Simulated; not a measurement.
# A Cs vacancy in perovskite CsCaF3, 39 atoms, charge −1

Aim: the barrier for an atom's jump, from a relaxed start and a climbing-image band; single points by other levels frame it (PBEsol and HSE06).

Program: an electronic-structure code, PAW, plane waves. These are calculated values, not measurements.

## Step 1: Starting point

39 atoms (7 Cs, 8 Ca, 24 F); a = 8.989 Å, b = 8.989 Å, c = 8.989 Å, α = 90.00°, β = 90.00°, γ = 90.00°. All atoms were shaken off their sites by about 0.02 Å along each axis. Defect site 1: (0.500, 0.500, 0.500).

Steps to follow: (2) PBEsol relaxation at the single k point (¼, ¼, ¼), on 1 × NVIDIA GB300 Max-Q with 8 threads of Arm Neoverse-V2; (3) HSE06 single point at the single k point (¼, ¼, ¼), on 1 × NVIDIA GB300 Max-Q with 8 threads of Arm Neoverse-V2; (4) PBEsol band at the single k point (¼, ¼, ¼), on 1 × NVIDIA GB300 Max-Q with 8 threads of Arm Neoverse-V2; (5) HSE06 single point at the single k point (¼, ¼, ¼), on 1 × NVIDIA GB300 Max-Q with 8 threads of Arm Neoverse-V2.

## Step 2: Relaxing the atoms with PBEsol

in.yaml

```yaml
crystal:
  lattice:
    - [8.988828, 0.000000, 0.000000]
    - [0.000000, 8.988828, 0.000000]
    - [0.000000, 0.000000, 8.988828]
  atoms:
    - { symbol: Cs, position: [0.999909, 0.000935, 0.999702] }
    - { symbol: Cs, position: [0.003330, 0.999299, 0.499816] }
    - { symbol: Cs, position: [0.002891, 0.500759, 0.997944] }
    - { symbol: Cs, position: [0.993261, 0.498675, 0.500895] }
    - { symbol: Cs, position: [0.501089, 0.002145, 0.001453] }
    - { symbol: Cs, position: [0.496006, 0.997029, 0.497528] }
    - { symbol: Cs, position: [0.497366, 0.500245, 0.999515] }
    - { symbol: Ca, position: [0.251445, 0.248769, 0.248458] }
    - { symbol: Ca, position: [0.249718, 0.251909, 0.751866] }
    - { symbol: Ca, position: [0.249833, 0.750638, 0.251642] }
    - { symbol: Ca, position: [0.247154, 0.748671, 0.750776] }
    - { symbol: Ca, position: [0.750076, 0.254660, 0.247705] }
    - { symbol: Ca, position: [0.746281, 0.249516, 0.755539] }
    - { symbol: Ca, position: [0.749201, 0.748564, 0.245787] }
    - { symbol: Ca, position: [0.748451, 0.749740, 0.752820] }
    - { symbol: F, position: [0.252126, 0.252182, 0.996017] }
    - { symbol: F, position: [0.247161, 0.250832, 0.498666] }
    - { symbol: F, position: [0.252273, 0.752601, 0.000944] }
    - { symbol: F, position: [0.247512, 0.749374, 0.500969] }
    - { symbol: F, position: [0.746858, 0.251458, 0.998382] }
    - { symbol: F, position: [0.747834, 0.256072, 0.499008] }
    - { symbol: F, position: [0.747366, 0.752157, 0.998549] }
    - { symbol: F, position: [0.749370, 0.752068, 0.504883] }
    - { symbol: F, position: [0.000617, 0.248046, 0.247902] }
    - { symbol: F, position: [0.999643, 0.249959, 0.751508] }
    - { symbol: F, position: [0.002610, 0.752251, 0.248229] }
    - { symbol: F, position: [0.998437, 0.751232, 0.748233] }
    - { symbol: F, position: [0.501326, 0.246639, 0.253480] }
    - { symbol: F, position: [0.500077, 0.249067, 0.752996] }
    - { symbol: F, position: [0.497593, 0.747649, 0.245828] }
    - { symbol: F, position: [0.503220, 0.751692, 0.750321] }
    - { symbol: F, position: [0.249049, 0.997306, 0.247863] }
    - { symbol: F, position: [0.252610, 0.003211, 0.753529] }
    - { symbol: F, position: [0.247959, 0.502869, 0.248940] }
    - { symbol: F, position: [0.251954, 0.498327, 0.750514] }
    - { symbol: F, position: [0.749393, 0.000851, 0.249998] }
    - { symbol: F, position: [0.748915, 0.002913, 0.747863] }
    - { symbol: F, position: [0.747537, 0.500230, 0.250238] }
    - { symbol: F, position: [0.747575, 0.499457, 0.750714] }
  symmetry: { detect: false }
kpoints:
  mp_grid: { grid: [1, 1, 1], shift: [0.25, 0.25, 0.25] }
hamiltonian:
  xc: pbesol
total_charge: -1
scf:
  occupations: { method: fermi_dirac, width: 0.01 }
relax:
  f_tol: 0.03
  max_steps: 80
  escape_saddle: false
  adjacent_minimum: "off"
output:
  forces: true
  eigenvalues: true
  populations: true
  charged_corrections: { epsilon: 8 }
```

Started as:

```console
dft run in.yaml --threads 8 --pin off --max-ram 118750MiB --runs-dir r --events-out ev --progress --plain --backend cuda --devices 0,
```

Only the run's report was kept, not its log:

| item | value |
| --- | --- |
| plane waves | 14147 |
| k points | 1 |
| bands | 195 |
| electrons | 312 |
| SCF iterations of the last step | 3 |
| free energy (eV) | -72724.6866 |
| E at zero smearing (eV) | -72724.6866 |
| Fermi energy (eV) | 5.884 |
| largest force (eV/Å) | 0.006 on atom 15 |
| monopole term (eV) | 0.284 |

Wall time 3.2 s (1 × NVIDIA GB300 Max-Q with 8 threads of Arm Neoverse-V2, shared host); peak host memory 1.9 GiB.

Recorded steps of the relaxation:

| accepted step | energy change (eV) | largest force component (eV/Å) | SCF cycles |
| --- | --- | --- | --- |
| 1 | 0.000 | 1.044 | 6 |
| 2 | -0.504 | 0.193 | 6 |
| 3 | -0.558 | 0.006 | 7 |
| 4 | -0.558 | 0.006 | 3 |

Largest shifts, less the median shift:

| atom | shift (Å) | dx | dy | dz |
| --- | --- | --- | --- | --- |
| F21 | 0.168 | 0.108 | -0.128 | 0.006 |
| F38 | 0.139 | 0.105 | 0.004 | -0.091 |
| F39 | 0.130 | 0.104 | 0.012 | 0.077 |
| F35 | 0.129 | -0.102 | 0.022 | 0.077 |
| F28 | 0.126 | -0.014 | -0.052 | -0.114 |
| F23 | 0.125 | 0.090 | 0.073 | -0.047 |
| F30 | 0.123 | 0.020 | 0.110 | -0.052 |
| F19 | 0.118 | -0.063 | 0.098 | -0.013 |

The shell about the vacant site (Å):

| atom | before (Å) | after (Å) | own shift (Å) |
| --- | --- | --- | --- |
| F21 | 3.126 | 3.291 | 0.167 |
| F29 | 3.203 | 3.292 | 0.091 |
| F28 | 3.178 | 3.294 | 0.125 |
| F39 | 3.167 | 3.294 | 0.128 |
| F38 | 3.161 | 3.294 | 0.134 |
| F23 | 3.188 | 3.298 | 0.120 |
| F35 | 3.169 | 3.300 | 0.134 |
| F30 | 3.190 | 3.301 | 0.120 |

At the single k point (¼, ¼, ¼) the filled levels end at 2.056 eV and the empty ones begin at 9.702 eV, a spacing of 7.65 eV.

## Step 3: HSE06 on the final geometry

in.yaml

```yaml
crystal:
  lattice:
    - [8.988828, 0.000000, 0.000000]
    - [0.000000, 8.988828, 0.000000]
    - [0.000000, 0.000000, 8.988828]
  atoms:
    - { symbol: Cs, position: [0.999448, 0.000533, 0.999939] }
    - { symbol: Cs, position: [0.999206, 0.000522, 0.500006] }
    - { symbol: Cs, position: [0.999486, 0.500541, 0.999894] }
    - { symbol: Cs, position: [0.999074, 0.500344, 0.499932] }
    - { symbol: Cs, position: [0.499311, 0.000510, 0.999901] }
    - { symbol: Cs, position: [0.499559, 0.000483, 0.500007] }
    - { symbol: Cs, position: [0.499228, 0.500598, 0.999855] }
    - { symbol: Ca, position: [0.251229, 0.252326, 0.251862] }
    - { symbol: Ca, position: [0.251263, 0.252411, 0.748064] }
    - { symbol: Ca, position: [0.251208, 0.748552, 0.251774] }
    - { symbol: Ca, position: [0.251269, 0.748597, 0.747939] }
    - { symbol: Ca, position: [0.747417, 0.252390, 0.251808] }
    - { symbol: Ca, position: [0.747443, 0.252530, 0.748167] }
    - { symbol: Ca, position: [0.747442, 0.748556, 0.251756] }
    - { symbol: Ca, position: [0.747499, 0.748693, 0.748069] }
    - { symbol: F, position: [0.248778, 0.249517, 0.999946] }
    - { symbol: F, position: [0.239303, 0.241087, 0.499955] }
    - { symbol: F, position: [0.248202, 0.751595, 0.999829] }
    - { symbol: F, position: [0.239988, 0.760082, 0.499864] }
    - { symbol: F, position: [0.749974, 0.249386, 0.999975] }
    - { symbol: F, position: [0.759431, 0.241645, 0.499975] }
    - { symbol: F, position: [0.750574, 0.751904, 0.999897] }
    - { symbol: F, position: [0.758902, 0.759942, 0.499925] }
    - { symbol: F, position: [0.999340, 0.249093, 0.248084] }
    - { symbol: F, position: [0.999362, 0.249478, 0.751802] }
    - { symbol: F, position: [0.999330, 0.751629, 0.248543] }
    - { symbol: F, position: [0.999406, 0.751586, 0.751128] }
    - { symbol: F, position: [0.499330, 0.240684, 0.241095] }
    - { symbol: F, position: [0.499369, 0.240954, 0.758946] }
    - { symbol: F, position: [0.499321, 0.759655, 0.240367] }
    - { symbol: F, position: [0.499413, 0.760090, 0.759202] }
    - { symbol: F, position: [0.248172, 0.000426, 0.248583] }
    - { symbol: F, position: [0.248134, 0.000529, 0.751267] }
    - { symbol: F, position: [0.239771, 0.500444, 0.240443] }
    - { symbol: F, position: [0.240188, 0.500502, 0.759383] }
    - { symbol: F, position: [0.750487, 0.000459, 0.248864] }
    - { symbol: F, position: [0.750747, 0.000638, 0.750959] }
    - { symbol: F, position: [0.758722, 0.500471, 0.240424] }
    - { symbol: F, position: [0.758697, 0.500618, 0.759590] }
  symmetry: { detect: false }
kpoints:
  mp_grid: { grid: [1, 1, 1], shift: [0.25, 0.25, 0.25] }
hamiltonian:
  xc: hse06
total_charge: -1
scf:
  occupations: { method: fermi_dirac, width: 0.01 }
output:
  forces: true
  eigenvalues: true
  populations: true
  charged_corrections: { epsilon: 8 }
  eigenstates: { kpoints: [[0.25, 0.25, 0.25]], e_range: [-6.0, 6.0], localisation: true }
```

Started as:

```console
dft run in.yaml --threads 8 --pin off --max-ram 118750MiB --runs-dir r --events-out ev --progress --plain --backend cuda --devices 0,
```

From the report of the run (the log itself wasn't saved):

```
                   item             value
            plane waves             14147
               k points                 1
                  bands               195
              electrons               312
         SCF iterations                15
   outer exchange loops                 2
       free energy (eV)       -73731.5549
E at zero smearing (eV)       -73731.5549
      Fermi energy (eV)             5.433
   largest force (eV/Å)  0.031 on atom 34
     monopole term (eV)             0.284
```

It took 12 s on 1 × NVIDIA GB300 Max-Q with 8 threads of Arm Neoverse-V2, shared host; peak host memory 2.8 GiB.

Top filled level 0.584 eV, lowest empty level 10.273 eV: 9.69 eV apart at the single k point (¼, ¼, ¼).

The states next to the gap (eigenstates.tsv), from the top filled level:

```csv
level (eV),spin,filling,atoms sharing it,main element,its share,largest atom
-0.06,both,2.00,19.8,F,0.97,–
-0.05,both,2.00,22.2,F,0.99,–
-0.04,both,2.00,19.8,F,0.94,F26 (0.10)
-0.04,both,2.00,20.1,F,0.94,F18 (0.10)
0.00,both,2.00,22.8,F,0.94,–
0.00,both,2.00,22.8,F,0.94,–
0.00,both,2.00,25.5,F,0.94,–
9.69,both,0.00,23.4,F,0.79,–
```

Forces by HSE06 reach 0.03 eV/Å at most on these atoms (on F34).

(Part 1 of 2 ends here.)
